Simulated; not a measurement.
# Ni2H: a trial structure relaxed, part 3 of 3

Aim: relax Ni2H from this start, CaC2 type (I4/mmm, No. 139), and see where it ends.

DFT PBE, scalar-relativistic, plane waves, PAW. The steps go on from the part before.

## 4. Full relaxation

input.yaml

```yaml
crystal:
  lattice:
    - [-1.6123309606, 1.6123309606, 2.7632617003]
    - [1.6123309606, -1.6123309606, 2.7632617003]
    - [1.6123309606, 1.6123309606, -2.7632617003]
  atoms:
    - { symbol: Ni, position: [0.7068661663, 0.7068661663, 0.0] }
    - { symbol: Ni, position: [0.2931338337, 0.2931338337, 0.0] }
    - { symbol: H, position: [0.0, 0.0, 0.0] }
basis:
  ecutwfc: 420
kpoints:
  mp_grid: { grid: [20, 20, 20] }
hamiltonian:
  xc: pbe
scf:
  occupations: { method: gaussian, width: 0.1 }
output:
  forces: true
  stress: true
  eigenvalues: true
relax:
  adjacent_minimum: "off"
  f_tol: 0.01
  max_steps: 80
  cell: { stress_tol: 0.05 }
```

On the command line:

```bash
$ dft run input.yaml --threads 1 --pin off --max-ram 2560MiB --backend cpu --events-out ev --progress --plain --runs-dir out
```

Standard output:

```text
Warning: RAYON_NUM_THREADS=1 ignored (pool sized by the plan → 1); use --threads N
Engine: dft, x86_64-unknown-linux-gnu
Pseudopotentials: kind: paw
Pseudopotential: Ni, paw, valence charge 18, recommended cutoff 420 eV (normal), Ni.paw
Pseudopotential: H, paw, valence charge 1, recommended cutoff 420 eV (normal), H.paw
Functional definition: PBE
  parameter kappa = 0.804
  parameter beta = 0.06672455060314922
  exchange = pbe_x(kappa = kappa, mu = beta*pi^2/3)
  correlation = pbe_c(beta = beta)
Crystal: 3 atoms, lattice volume = 28.734 Å³
Basis set: ecut = 420 eV, 557 PW (Γ), exchange–correlation on 48×48×48 points (8 copies of the dense FFT grid, shifted against one another)
Bands: 23, of which v1, the nominal top of the filled ones, is band 19 counted from 1 (18 counted from 0)
Symmetry: 16 space group operations
Space group: I4/mmm (ITA 139), of the structure as read, at distance tolerance 3.1e-5 Å
k-points: 641 of 8000
Non-local potential: Ni, projectors of the file, l = 0: 3, l = 1: 2, l = 2: 3, l = 3: 1
Non-local potential: H, projectors of the file, l = 0: 2, l = 1: 1
PAW form: soft (Blöchl's): semilocal exchange-correlation on the pseudo side does not see the compensation charge
PAW one-centre angular grid: Ni, 590 points (default); XC on 64 Gauss nodes
PAW one-centre angular grid: H, 110 points (default); XC on 64 Gauss nodes
Initial density: superposition of atomic densities (neutral atoms: chi_scale 0, normalization atom), corrected by the library's trained network
Initial wavefunctions: pseudopotential atomic-orbital guess
Functional: x = pbe(κ = 0.804, μ = 0.2195149727645171), c = pbe(β = 0.06672455060314922)
SCF iter   1: F=—  HF=-11693.658655 eV  |F-HF|=—  |Δ(HF+E_count)|=         —  Δρ=1.11e-2  dr2=1.42e-2  ethr=1.77e-3  ⟨swp⟩=4.7  Hψ=53755  notcnv=0
preconditioner: auto → Kerker (q_TF=auto, 2.846 Å⁻¹)  [metal: Δε(μ)=0.001 eV  Ē_g=7.482 eV  σ=0.100 eV  W_gap=0.01  n_scr=14 (ndim 8)  ℏωp=31.7 eV  f_vac=0.000  D(μ)=3.41/eV (n_scr^D=60)]
SCF iter   2: F=—  HF=-11693.656912 eV  |F-HF|=—  |Δ(HF+E_count)|=   1.74e-3  Δρ=5.32e-3  dr2=4.66e-3  ethr=3.83e-5  ⟨swp⟩=1.7  Hψ=21976  notcnv=0
SCF iter   3: F=—  HF=-11693.655977 eV  |F-HF|=—  |Δ(HF+E_count)|=   9.35e-4  Δρ=1.40e-3  dr2=6.77e-4  ethr=1.26e-5  ⟨swp⟩=1.5  Hψ=15078  notcnv=0
SCF iter   4: F=—  HF=-11693.655847 eV  |F-HF|=—  |Δ(HF+E_count)|=   1.30e-4  Δρ=5.67e-4  dr2=6.44e-5  ethr=1.83e-6  ⟨swp⟩=2.4  Hψ=23024  notcnv=0
SCF iter   5: F=—  HF=-11693.655838 eV  |F-HF|=—  |Δ(HF+E_count)|=   9.57e-6  Δρ=2.07e-4  dr2=6.45e-6  ethr=1.74e-7  ⟨swp⟩=2.2  Hψ=22268  notcnv=0
SCF iter   6: F=—  HF=-11693.655837 eV  |F-HF|=—  |Δ(HF+E_count)|=   8.10e-7  Δρ=6.58e-5  dr2=5.91e-7  ethr=1.74e-8  ⟨swp⟩=2.1  Hψ=21282  notcnv=0
SCF iter   7: F=—  HF=-11693.655837 eV  |F-HF|=—  |Δ(HF+E_count)|=   1.94e-7  Δρ=2.35e-5  dr2=1.22e-7  ethr=2.70e-10  ⟨swp⟩=6.4  Hψ=68185  notcnv=0
SCF iter   8: F=-11693.655837 eV  HF=-11693.655837 eV  |F-HF|=2.20e-10  |Δ(HF+E_count)|=   2.97e-8  Δρ=5.64e-6  dr2=6.28e-9  ethr=2.70e-10  ⟨swp⟩=4.1  Hψ=52855  notcnv=0
SCF 1 converged in 8 iterations: F = -11693.655837 eV  dr2 = 6.28e-9
relax step   1: F+E_penalty+E_count = -11693.65583707 eV  Δ(F+E_penalty+E_count) = +0.000e0 eV  max|allowed force component| = 7.652e-3 eV/Å  Δτ_max = 0.0000 Å  P = +0.222 GPa  Ω = 28.734 Å³  (8 SCF iters, dr2 threshold 1.00e-7 eV, accepted)
Crystal: 3 atoms, lattice volume = 28.752 Å³
Initial density: handed on by an earlier stage of this run
Initial wavefunctions: those handed on with the density
iter 1 solved again at ethr=2.32e-8 eV; its pass at ethr=3.10e-3 eV (dr2=8.59e-6 eV) is discarded
SCF iter   1: F=—  HF=-11693.655924 eV  |F-HF|=—  |Δ(HF+E_count)|=         —  Δρ=2.04e-4  dr2=9.98e-6  ethr=2.32e-8  ⟨swp⟩=2.1  Hψ=68496  notcnv=0
preconditioner: auto → Kerker (q_TF=auto, 2.845 Å⁻¹)  [metal: Δε(μ)=0.002 eV  Ē_g=7.462 eV  σ=0.100 eV  W_gap=0.01  n_scr=14 (ndim 8)  ℏωp=31.7 eV  f_vac=0.000  D(μ)=3.47/eV (n_scr^D=60)]
SCF iter   2: F=—  HF=-11693.655922 eV  |F-HF|=—  |Δ(HF+E_count)|=   2.86e-6  Δρ=1.16e-4  dr2=3.76e-6  ethr=2.32e-8  ⟨swp⟩=1.0  Hψ=14743  notcnv=0
SCF iter   3: F=—  HF=-11693.655920 eV  |F-HF|=—  |Δ(HF+E_count)|=   1.16e-6  Δρ=4.05e-5  dr2=3.50e-7  ethr=1.01e-8  ⟨swp⟩=1.9  Hψ=15816  notcnv=0
iter 4 did not close the SCF: its close was put off for the readings that it lacked (scf_convergence_deferred on its scf_iter line)
SCF iter   4: F=-11693.655920 eV  HF=-11693.655920 eV  |F-HF|=2.45e-9  |Δ(HF+E_count)|=   9.91e-8  Δρ=1.14e-5  dr2=2.08e-8  ethr=9.47e-10  ⟨swp⟩=2.0  Hψ=21072  notcnv=0
iter 5 did not close the SCF: its close was put off for the readings that it lacked (scf_convergence_deferred on its scf_iter line)
SCF iter   5: F=-11693.655920 eV  HF=-11693.655920 eV  |F-HF|=1.55e-10  |Δ(HF+E_count)|=  6.97e-10  Δρ=2.47e-6  dr2=9.70e-10  ethr=5.61e-11  ⟨swp⟩=2.2  Hψ=21087  notcnv=0
SCF iter   6: F=-11693.655920 eV  HF=-11693.655920 eV  |F-HF|=4.37e-11  |Δ(HF+E_count)|=  3.57e-10  Δρ=8.36e-7  dr2=1.74e-10  ethr=2.62e-12  ⟨swp⟩=1.2  Hψ=39251  notcnv=0
SCF 2 converged in 6 iterations: F = -11693.655920 eV  dr2 = 1.74e-10
relax step   2: F+E_penalty+E_count = -11693.65592033 eV  Δ(F+E_penalty+E_count) = -8.326e-5 eV  max|allowed force component| = 7.438e-3 eV/Å  Δτ_max = 0.0003 Å  P = +0.114 GPa  Ω = 28.752 Å³  energy of the carried Pulay correction = -1.446e-5 eV  (6 SCF iters, dr2 threshold 3.00e-7 eV, accepted)
Crystal: 3 atoms, lattice volume = 28.769 Å³
iter 1 solved again at ethr=1.21e-7 eV; its pass at ethr=3.10e-3 eV (dr2=4.49e-5 eV) is discarded
SCF iter   1: F=—  HF=-11693.656003 eV  |F-HF|=—  |Δ(HF+E_count)|=         —  Δρ=4.56e-4  dr2=5.10e-5  ethr=1.21e-7  ⟨swp⟩=2.0  Hψ=68448  notcnv=0
preconditioner: auto → Kerker (q_TF=auto, 2.845 Å⁻¹)  [metal: Δε(μ)=0.001 eV  Ē_g=7.456 eV  σ=0.100 eV  W_gap=0.00  n_scr=14 (ndim 8)  ℏωp=31.7 eV  f_vac=0.000  D(μ)=3.45/eV (n_scr^D=60)]
SCF iter   2: F=—  HF=-11693.655994 eV  |F-HF|=—  |Δ(HF+E_count)|=   9.35e-6  Δρ=2.68e-4  dr2=2.05e-5  ethr=1.21e-7  ⟨swp⟩=1.0  Hψ=14743  notcnv=0
SCF iter   3: F=—  HF=-11693.655987 eV  |F-HF|=—  |Δ(HF+E_count)|=   6.57e-6  Δρ=6.65e-5  dr2=1.08e-6  ethr=5.55e-8  ⟨swp⟩=1.9  Hψ=15676  notcnv=0
iter 4 did not close the SCF: its close was put off for the readings that it lacked (scf_convergence_deferred on its scf_iter line)
SCF iter   4: F=-11693.655987 eV  HF=-11693.655987 eV  |F-HF|=2.96e-8  |Δ(HF+E_count)|=   3.15e-7  Δρ=2.74e-5  dr2=1.16e-7  ethr=2.92e-9  ⟨swp⟩=2.0  Hψ=22125  notcnv=0
iter 5 did not close the SCF: its close was put off for the readings that it lacked (scf_convergence_deferred on its scf_iter line)
SCF iter   5: F=-11693.655987 eV  HF=-11693.655987 eV  |F-HF|=8.84e-10  |Δ(HF+E_count)|=   6.76e-9  Δρ=7.47e-6  dr2=7.25e-9  ethr=3.13e-10  ⟨swp⟩=2.5  Hψ=23725  notcnv=0
SCF iter   6: F=-11693.655987 eV  HF=-11693.655987 eV  |F-HF|=1.20e-10  |Δ(HF+E_count)|=   1.54e-9  Δρ=2.18e-6  dr2=8.87e-10  ethr=1.96e-11  ⟨swp⟩=2.1  Hψ=44723  notcnv=0
SCF 3 converged in 6 iterations: F = -11693.655987 eV  dr2 = 8.87e-10
relax step   3: F+E_penalty+E_count = -11693.65598717 eV  Δ(F+E_penalty+E_count) = -6.684e-5 eV  max|allowed force component| = 4.630e-3 eV/Å  Δτ_max = 0.0009 Å  P = -0.018 GPa  Ω = 28.769 Å³  energy of the carried Pulay correction = -2.862e-5 eV  (6 SCF iters, dr2 threshold 3.00e-7 eV, accepted)
Initial wavefunctions: pseudopotential atomic-orbital guess (no wavefunctions were taken with the density)
iter 1 solved again at ethr=1.47e-8 eV; its pass at ethr=3.10e-3 eV (dr2=5.44e-6 eV) is discarded
SCF iter   1: F=—  HF=-11693.656015 eV  |F-HF|=—  |Δ(HF+E_count)|=         —  Δρ=6.50e-6  dr2=1.99e-9  ethr=1.47e-8  ⟨swp⟩=3.7  Hψ=100253  notcnv=0
preconditioner: auto → Kerker (q_TF=auto, 2.845 Å⁻¹)  [metal: Δε(μ)=0.001 eV  Ē_g=7.455 eV  σ=0.100 eV  W_gap=0.01  n_scr=14 (ndim 8)  ℏωp=31.7 eV  f_vac=0.000  D(μ)=3.45/eV (n_scr^D=60)]
SCF iter   2: F=—  HF=-11693.656014 eV  |F-HF|=—  |Δ(HF+E_count)|=   1.15e-6  Δρ=3.74e-6  dr2=9.43e-10  ethr=5.38e-12  ⟨swp⟩=2.9  Hψ=30889  notcnv=0
SCF iter   3: F=—  HF=-11693.656014 eV  |F-HF|=—  |Δ(HF+E_count)|=   1.59e-9  Δρ=5.64e-7  dr2=6.52e-11  ethr=2.55e-12  ⟨swp⟩=2.0  Hψ=20084  notcnv=0
iter 4 did not close the SCF: its close was put off for the readings that it lacked (scf_convergence_deferred on its scf_iter line)
SCF iter   4: F=-11693.656014 eV  HF=-11693.656014 eV  |F-HF|=3.64e-12  |Δ(HF+E_count)|=  2.36e-11  Δρ=2.25e-7  dr2=1.17e-11  ethr=1.00e-12  ⟨swp⟩=1.0  Hψ=14743  notcnv=0
iter 5 did not close the SCF: its close was put off for the readings that it lacked (scf_convergence_deferred on its scf_iter line)
SCF iter   5: F=-11693.656014 eV  HF=-11693.656014 eV  |F-HF|=1.82e-12  |Δ(HF+E_count)|=  5.46e-12  Δρ=9.68e-8  dr2=7.31e-13  ethr=1.00e-12  ⟨swp⟩=1.0  Hψ=14743  notcnv=0
iter 6 did not close the SCF: its close was put off for the readings that it lacked (scf_convergence_deferred on its scf_iter line)
SCF iter   6: F=-11693.656014 eV  HF=-11693.656014 eV  |F-HF|=9.09e-12  |Δ(HF+E_count)|=  1.82e-12  Δρ=3.07e-8  dr2=1.92e-13  ethr=1.00e-12  ⟨swp⟩=1.0  Hψ=14743  notcnv=0
iter 7 did not close the SCF: its close was put off for the readings that it lacked (scf_convergence_deferred on its scf_iter line)
SCF iter   7: F=-11693.656014 eV  HF=-11693.656014 eV  |F-HF|=0.00e0  |Δ(HF+E_count)|=    0.00e0  Δρ=1.04e-8  dr2=1.30e-14  ethr=1.00e-12  ⟨swp⟩=1.0  Hψ=14743  notcnv=0
SCF iter   8: F=-11693.656014 eV  HF=-11693.656014 eV  |F-HF|=3.64e-12  |Δ(HF+E_count)|=  3.64e-12  Δρ=2.44e-9  dr2=6.70e-16  ethr=1.00e-12  ⟨swp⟩=3.1  Hψ=54855  notcnv=0
SCF 4 converged in 8 iterations: F = -11693.656014 eV  dr2 = 6.70e-16
relax step   4: F+E_penalty+E_count = -11693.65601432 eV  Δ(F+E_penalty+E_count) = -2.715e-5 eV  max|allowed force component| = 4.646e-3 eV/Å  Δτ_max = 0.0000 Å  P = -0.018 GPa  Ω = 28.769 Å³  stress off target by 1.88e-2 GPa  SCF on the basis re-selected at this cell (its energy is not comparable with the rows above)  (8 SCF iters)
basis re-selected at this cell: Δ(F+E_penalty+E_count) = -2.715e-5 eV, ΔP = +0.000 GPa vs the last step (what re-selecting the basis moved, of the pressure what is left beyond the Pulay correction that the steps carried, after the strain that the cell walked since its last selection, with what the two solves' SCF thresholds leave and, on support functions, any second-order correction that the steps lacked; it is no measure of the basis error at this ecutwfc). This SCF's stress stands 1.88e-2 GPa from its target on what of the cell is left free (relax.cell.stress_tol is 5.00e-2 GPa) and its largest allowed force component is 4.65e-3 eV/Å (relax.f_tol is 1.00e-2 eV/Å): within both
SCF converged after 8 iterations
Free energy (F): -11693.656014 eV
Harris-Foulkes:  -11693.656014 eV  (|F-HF|=3.64e-12)
Internal energy: -11693.638747 eV  (E = F + TS)
E sigma→0 (E₀):  -11693.647381 eV
Entropy (-TS):   -0.017267 eV (-5.756 meV/atom)
Fermi energy:    13.352657 eV
--- Per-component energies (eV) ---
  E_band       = -722.764480
  E_kinetic    = 580.494318
  E_local      = -8021.100367  (includes V_loc(G=0)·N_el)
  E_nonlocal   = 1281.248395
  E_hartree    = 3365.186386
  E_xc         = -176.739203
  E_vxc        = -227.847755  (∫ρ·V_xc dr)
  E_paw        = -3267.893514  (= ΣΔE_a)
  E_vpaw       = -1065.931950  (= ΣTr[D̂ρ^β])
  E_aug_tail   = 0.000108  (compensation charges beyond the density's cutoff)
  E_ewald      = -5454.834869
  E_smearing   = -0.017267  (= −TS)
  E_closure    = 0.000000  (closes the sum)
  Σ components = -11693.656014   (vs F -11693.656014, Δ=0.00e0)
--- Forces (eV/Å), atoms counted from 1 ---
  atom   1  Ni     0.00000000     0.00000000    -0.00464552
  atom   2  Ni     0.00000000     0.00000000     0.00464552
  atom   3  H      0.00000000     0.00000000     0.00000000
  max |Σ_I F_I| component: 9.71e-17 eV/Å
--- Stress (GPa, compression-positive) ---
       -0.018825      -0.000000       0.000000
       -0.000000      -0.018825      -0.000000
        0.000000       0.000000      -0.015010
  P = ⅓ Tr σ = -0.0176 GPa (-0.176 kbar)
--- Band table (eV; the first three rows and the last of 641) ---
  k-point 0: bands = ["-89.5393", "-89.4694", "-50.0380", "-49.9804", "-49.9804", "-49.9195", "-49.7958", "-49.7958", "4.0932", "9.9664", "10.2255", "10.4143", "10.9127", "10.9127", "12.7107", "12.8258", "12.8258", "13.2328", "14.0192", "17.9275", "24.0459", "24.0459", "25.4326"]
  k-point 1: bands = ["-89.5386", "-89.4700", "-50.0386", "-49.9811", "-49.9763", "-49.9181", "-49.8011", "-49.7953", "4.1610", "9.9598", "10.2607", "10.4044", "10.8835", "10.9944", "12.5689", "12.8285", "12.9189", "13.2178", "13.9836", "17.8182", "23.7147", "23.7191", "25.7460"]
  k-point 2: bands = ["-89.5367", "-89.4719", "-50.0402", "-49.9830", "-49.9648", "-49.9135", "-49.8166", "-49.7940", "4.3614", "9.9523", "10.3654", "10.4079", "10.8004", "11.1912", "12.3439", "12.8360", "13.0065", "13.1727", "13.8723", "17.5116", "22.9486", "23.1263", "25.1977"]
  k-point 640: bands = ["-89.5225", "-89.4859", "-50.0646", "-49.9948", "-49.9948", "-49.8978", "-49.7825", "-49.7825", "7.2505", "8.9706", "9.7095", "10.6139", "11.3768", "12.2078", "12.2078", "12.2919", "12.2919", "13.4143", "13.9150", "14.0962", "19.1602", "19.1602", "20.1557"]
--- Relaxed structure (3 steps of the walk, 3 accepted, 1 SCFs on fresh bases) ---
  F+E_penalty+E_count = -11693.65601432 eV   max|allowed force component| = 4.646e-3 eV/Å   (the final SCF, on the basis selected at the relaxed cell)
  cell:  # Å, volume = 28.7693 Å³
    - [-1.6113122795606856, 1.6113122795606856, 2.770189199170495]
    - [1.6113122795606856, -1.6113122795606856, 2.770189199170495]
    - [1.6113122795606856, 1.6113122795606856, -2.770189199170495]
  atoms:
    - { symbol: Ni, position: [0.7066519378814548, 0.7066519378814548, 2.115261088775827e-35] }
    - { symbol: Ni, position: [0.2933480621185453, 0.2933480621185453, 1.368698351560829e-35] }
    - { symbol: H, position: [1.6348466204024258e-20, 1.6348466204024363e-20, -3.4839594403366555e-35] }
```

Wall time 2 min (1 thread of AMD EPYC 7R43 (Zen 3), shared host); peak memory 0.68 GiB.

Step by step:

| step | energy from step 1 (eV/cell) | largest force component (eV/Å) | pressure (GPa) | volume (Å³) |
| --- | --- | --- | --- | --- |
| 1 | 0.0000 | 0.0077 | 0.22 | 28.73 |
| 2 | -0.0001 | 0.0074 | 0.11 | 28.75 |
| 3 | -0.0001 | 0.0046 | -0.02 | 28.77 |
| 4 | -0.0002 | 0.0046 | -0.02 | 28.77 |

Step 1 is the start. Step 4 repeats the geometry before it on a plane-wave basis chosen anew for that cell, so its energy need not be comparable with the rows above.

Lengths and angles in the start's conventional setting:

|  | before | after | change |
| --- | --- | --- | --- |
| a (Å) | 3.225 | 3.223 | -0.1 % |
| b (Å) | 3.225 | 3.223 | -0.1 % |
| c (Å) | 5.527 | 5.540 | +0.3 % |
| volume (Å³/atom) | 9.58 | 9.59 | +0.1 % |
| shortest distance (Å) | 1.620 | 1.625 | +0.3 % |
| space group (0.01 Å) | I4/mmm | I4/mmm | same |

The run keeps the 16 symmetry operations of the start, so it could not have lowered the symmetry.

## 5. Changed: basis.precision f64, mp_grid.grid [7, 7, 7], eigensolver.kind davidson

input.yaml

```yaml
crystal:
  lattice:
    - [-1.6113122796, 1.6113122796, 2.7701891992]
    - [1.6113122796, -1.6113122796, 2.7701891992]
    - [1.6113122796, 1.6113122796, -2.7701891992]
  atoms:
    - { symbol: Ni, position: [0.7066519379, 0.7066519379, 0.0] }
    - { symbol: Ni, position: [0.2933480621, 0.2933480621, 0.0] }
    - { symbol: H, position: [0.0, 0.0, 0.0] }
basis:
  ecutwfc: 420
  precision: f64
kpoints:
  mp_grid: { grid: [7, 7, 7] }
hamiltonian:
  xc: pbe
scf:
  occupations: { method: gaussian, width: 0.1 }
  eigensolver: { kind: davidson }
output:
  forces: true
  eigenvalues: true
  stress: true
```

On the command line:

```bash
$ dft run input.yaml --threads 1 --pin off --max-ram 2560MiB --backend cpu --events-out ev --progress --plain --runs-dir out
```

Standard output, shortened:

```text
Warning: RAYON_NUM_THREADS=1 ignored (pool sized by the plan → 1); use --threads N
[...]
[... 4 set-up lines as earlier in the session ...]
[...]
Crystal: 3 atoms, lattice volume = 28.769 Å³
[...]
Fermi energy:    13.389190 eV
[...]
--- Forces (eV/Å), atoms counted from 1 ---
  atom   1  Ni     0.00000000    -0.00000000     0.02550991
  atom   2  Ni     0.00000000     0.00000000    -0.02550991
  atom   3  H     -0.00000000     0.00000000     0.00000000
[...]
--- Stress (GPa, compression-positive) ---
        0.243559      -0.000000       0.000000
       -0.000000       0.243559       0.000000
       -0.000000      -0.000000       0.175918
  P = ⅓ Tr σ = 0.2210 GPa (2.210 kbar)
--- Band table (eV; the first three rows and the last of 40) ---
[... band rows left out ...]
[...]
```

It took 3.7 s on 1 thread of AMD EPYC 7R43 (Zen 3), shared host; peak memory 0.33 GiB.

| run | ending | energy change | pressure (GPa) | gap (eV) | force (eV/Å) | cycles | time |
| --- | --- | --- | --- | --- | --- | --- | --- |
| step 4 | converged | 0 | 0.0 | 0.00 | 0.00 | - | 2 min |
| variant | converged | +1.7 meV/atom | 0.2 | 0.00 | 0.03 | 8 | 3.7 s |

Changing the arithmetic precision, k-point mesh and solver moves the energy by +1.7 meV/atom, and the largest force goes from 0.00 to 0.03 eV/Å. The energy is not variational in the mesh, so the sign tells nothing. Of the settings changed, the mesh is the one that moves energies this far.

## 6. Results

What follows sums up all 3 parts. Changes of volume or cell count from the first structure of part 1.

Formation energies count from the elements, computed with the same settings in runs not shown here.

```
                          quantity                                                                      value
               cell (conventional)  a = 3.223 Å, b = 3.223 Å, c = 5.540 Å, α = 90.00°, β = 90.00°, γ = 90.00°
                       space group                                                           I4/mmm (No. 139)
                            volume                                                               9.59 Å³/atom
                   gap on the mesh                                                               none (metal)
formation energy from the elements                                                             +0.556 eV/atom
```

The space group stayed I4/mmm, and from the first guess the volume went from 7.85 to 9.59 Å³/atom. The formation energy of +0.56 eV/atom is positive, so the elements lie lower than this structure; another structure of the compound can lie lower. Some metallic runs here have no spin polarisation while others do, so their energies compare only roughly. Where forces pass 15 eV/Å atoms stand far too close, the PAW spheres overlap strongly and those numbers are rough.
